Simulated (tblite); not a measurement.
# BSiH2ClO2 (SMILES O[SiH]1OB1Cl) at GFN2-xTB

What is the vertical singlet–triplet gap of BSiH2ClO2 at GFN2-xTB? 

Program for the calculation: tblite 0.8.0.

33 further runs of the same task are left out: 33 set aside as unsound or not needed.

## 1. The structure to begin with

BSiH2ClO2 has 7 atoms, charge 0, and is taken as a singlet. As SMILES, `O[SiH]1OB1Cl`. Geometry: relaxed at GFN2-xTB. This is one conformer, not always the lowest.

Bond lengths: O1–Si2 1.618 Å, Si2–O3 1.859 Å, Si2–B4 1.893 Å, O3–B4 1.313 Å, B4–Cl5 1.692 Å, O1–H6 0.959 Å, Si2–H7 1.453 Å. Some angles: O1–Si2–O3 106.7°, O1–Si2–B4 118.2°, O3–Si2–B4 40.9°, Si2–O3–B4 70.9°, Si2–B4–O3 68.1°, Si2–B4–Cl5 157.8°, O3–B4–Cl5 134.0°, O1–Si2–H7 111.3°, O3–Si2–H7 98.8°, B4–Si2–H7 122.5°.

## 2. Energy and forces at GFN2-xTB

File job.py:

```python
import json
import numpy as np
from ase import Atom, Atoms
from tblite.ase import TBLite
from ase.units import kJ, mol as mol_
from ase.units import Debye

system = Atoms([
    Atom("O", (-0.385910, 1.299560, 1.132380)),
    Atom("Si", (-0.647030, 0.347080, -0.149100)),
    Atom("O", (0.418670, -1.158730, 0.077250)),
    Atom("B", (0.846260, -0.483440, -0.964080)),
    Atom("Cl", (2.123690, -0.687940, -2.054430)),
    Atom("H", (-0.405080, 0.974460, 2.033930)),
    Atom("H", (-1.950600, -0.290990, -0.075960)),
])
start = system.get_positions()

system.calc = TBLite(
    method="GFN2-xTB",
    multiplicity=1,
    accuracy=0.1,
    spin_polarization=1.0,
    verbosity=0,
)
print(f"E: {system.get_potential_energy() / (kJ / mol_):.6f} kJ/mol")
print(f"Dipole: {np.linalg.norm(system.get_dipole_moment()) / Debye:.4f} D")
for a, q in zip(system, system.get_charges()):
    print(f"{a.symbol}{a.index + 1} {q:+.4f}")
print("Forces (eV/angstrom):")
for a, F in zip(system, system.get_forces()):
    print(f"{a.symbol:<2} {F[0]:11.6f} {F[1]:11.6f} {F[2]:11.6f}")
json.dump(dict(energy=system.get_potential_energy(), forces=system.get_forces().tolist(), dipole=system.get_dipole_moment().tolist(), charges=system.get_charges().tolist(),
               symbols=system.get_chemical_symbols(), start=start.tolist(), final=system.positions.tolist()), open("results.json", "w"))
```

On the command line:

```bash
$ python job.py
```

The log of the run:

```text
E: -44012.768242 kJ/mol
Dipole: 2.2616 D
O1 -0.4529
Si2 +0.5047
O3 -0.5009
B4 +0.3902
Cl5 -0.2248
H6 +0.3279
H7 -0.0441
Forces (eV/angstrom):
O     0.001422   -0.005167    0.006149
Si   -0.004787    0.009637   -0.001272
O     0.007037    0.001771   -0.007008
B    -0.003684   -0.009720    0.011627
Cl    0.001441    0.001430   -0.002956
H    -0.001102    0.002932   -0.006854
H    -0.000327   -0.000883    0.000314
```

Run time: 0.44 s. Hardware: 1 thread of Intel Xeon at 2.50GHz (Skylake/Cascade Lake), shared host.

## 3. The triplet

File input.xyz:

```xyz
7

O     -0.385910     1.299560     1.132380
Si    -0.647030     0.347080    -0.149100
O      0.418670    -1.158730     0.077250
B      0.846260    -0.483440    -0.964080
Cl     2.123690    -0.687940    -2.054430
H     -0.405080     0.974460     2.033930
H     -1.950600    -0.290990    -0.075960
```

File calc.py:

```python
import json
import numpy as np
from tblite.interface import Calculator
from tblite.interface import symbols_to_numbers

symbols = list(map(str, np.loadtxt("input.xyz", skiprows=2, usecols=0, dtype=str, ndmin=1)))
numbers = np.array(symbols_to_numbers(symbols))
positions = np.loadtxt("input.xyz", skiprows=2, usecols=(1, 2, 3), ndmin=2) / 0.5291772

tb = Calculator("GFN2-xTB", numbers, positions, charge=0, uhf=2)
tb.set("accuracy", 0.1)
tb.add("spin-polarization", 1.0)
res = tb.singlepoint()

print(f"Energy: {res.get('energy') * 627.5095:.8f} kcal/mol")
eps = np.atleast_2d(res.get("orbital-energies")) * 27.211386
occ = np.atleast_2d(res.get("orbital-occupations"))
filled = occ.sum(axis=0) if eps.shape[0] == 1 else occ[0]
homo = np.nonzero(filled > 0.5)[0].max()
print("  MO   occupation   energy/eV")
for i in range(max(0, homo - 4), min(eps.shape[1], homo + 5)):
    print(f"{i + 1:4d} {filled[i]:10.4f} {eps[0, i]:12.4f}")
mu = res.get("dipole") * 2.541746
print(f"Dipole moment: {np.linalg.norm(mu):.4f} D, components " + " ".join(f"{c:.4f}" for c in mu))
q = res.get("charges")
g = res.get("gradient")
print("atom     charge      dE/dx        dE/dy        dE/dz   (Eh/bohr)")
for i, s in enumerate(symbols):
    print(f"{s:<2}{i + 1:<3} {q[i]:9.4f} {g[i, 0]:12.7f} {g[i, 1]:12.7f} {g[i, 2]:12.7f}")
print(f"gradient norm {np.linalg.norm(g):.6f} Eh/bohr")
out = {k: np.asarray(res.get(k)).tolist() for k in ("energy", "gradient", "charges", "dipole", "orbital-energies", "orbital-occupations")}
out.update(symbols=symbols, positions=(positions * 0.529177210903).tolist())
json.dump(out, open("results.json", "w"))
```

On the command line:

```bash
$ python calc.py
```

The log of the run:

```text
------------------------------------------------------------
  cycle        total energy    energy error   density error
------------------------------------------------------------
      1     -16.24615663546  -1.6331911E+01   3.7861471E-01
      2     -16.54123612257  -2.9507949E-01   2.5819668E-01
      3     -16.55667802078  -1.5441898E-02   1.8958165E-01
      4     -16.60173502141  -4.5057001E-02   1.5467978E-01
      5     -16.62316934883  -2.1434327E-02   1.0742799E-01
      6     -16.63232164857  -9.1522997E-03   5.6159419E-02
      7     -16.63526819591  -2.9465473E-03   3.9491060E-02
      8     -16.63869336334  -3.4251674E-03   2.1609966E-02
      9     -16.63878356740  -9.0204063E-05   1.6617758E-02
     10     -16.63925270687  -4.6913947E-04   4.8994713E-03
     11     -16.63926941106  -1.6704193E-05   2.3623353E-03
     12     -16.63928207370  -1.2662634E-05   5.0609428E-04
     13     -16.63928207825  -4.5564761E-09   5.3694308E-04
     14     -16.63928223023  -1.5197051E-07   8.8098634E-05
     15     -16.63928225285  -2.2621748E-08   7.7382710E-05
     16     -16.63928225678  -3.9322998E-09   4.4403203E-05
     17     -16.63928226277  -5.9869407E-09   1.3467101E-05
     18     -16.63928226297  -2.0873969E-10   8.3944231E-06
     19     -16.63928226308  -1.0463097E-10   4.3100335E-06
     20     -16.63928226310  -2.2531310E-11   1.1128920E-06
------------------------------------------------------------

 total:                                   0.027 sec
Energy: -10441.30769328 kcal/mol
  MO   occupation   energy/eV
  11     1.0000     -12.6371
  12     1.0000     -12.0721
  13     1.0000     -12.0378
  14     1.0000     -10.2435
  15     1.0000      -6.6498
  16     0.0000      -6.1233
  17     0.0000      -4.0548
  18     0.0000      -3.2104
  19     0.0000      -2.0097
Dipole moment: 1.6165 D, components -1.2854 0.1163 0.9733
atom     charge      dE/dx        dE/dy        dE/dz   (Eh/bohr)
O 1     -0.4580    0.0027944   -0.0020439    0.0016901
Si2      0.4515    0.0244734   -0.0169345   -0.0084294
O 3     -0.4711    0.0149631    0.0143239   -0.0014093
B 4      0.3698   -0.0454334   -0.0072826   -0.0041975
Cl5     -0.2140    0.0008459    0.0054587    0.0133877
H 6      0.3231   -0.0025743    0.0010941    0.0038832
H 7     -0.0013    0.0049309    0.0053843   -0.0049248
gradient norm 0.062030 Eh/bohr
```

It took 0.33 s on 1 thread of Intel Xeon at 2.50GHz (Skylake/Cascade Lake), shared host.

## 4. What came out

Level: GFN2-xTB.

| quantity | value |
| --- | --- |
| singlet: total energy | -16.76358 Eh |
| singlet: dipole moment | 2.26 D |
| singlet: largest force on an atom | 0.016 eV/Å |
| triplet: total energy | -16.63928 Eh |
| triplet: dipole moment | 1.62 D |
| triplet: HOMO energy (as the program lists it) | -6.65 eV |
| triplet: LUMO energy (as the program lists it) | -6.12 eV |
| triplet: largest force on an atom | 2.376 eV/Å |
| vertical energy of the triplet above the singlet | 3.382 eV |

What this shows: At this shape the triplet lies 3.38 eV (326 kJ/mol) above the singlet. Mulliken charges (singlet) run from -0.50 on O3 to +0.50 on Si2. Mulliken charges (triplet) run from -0.47 on O3 to +0.45 on Si2.
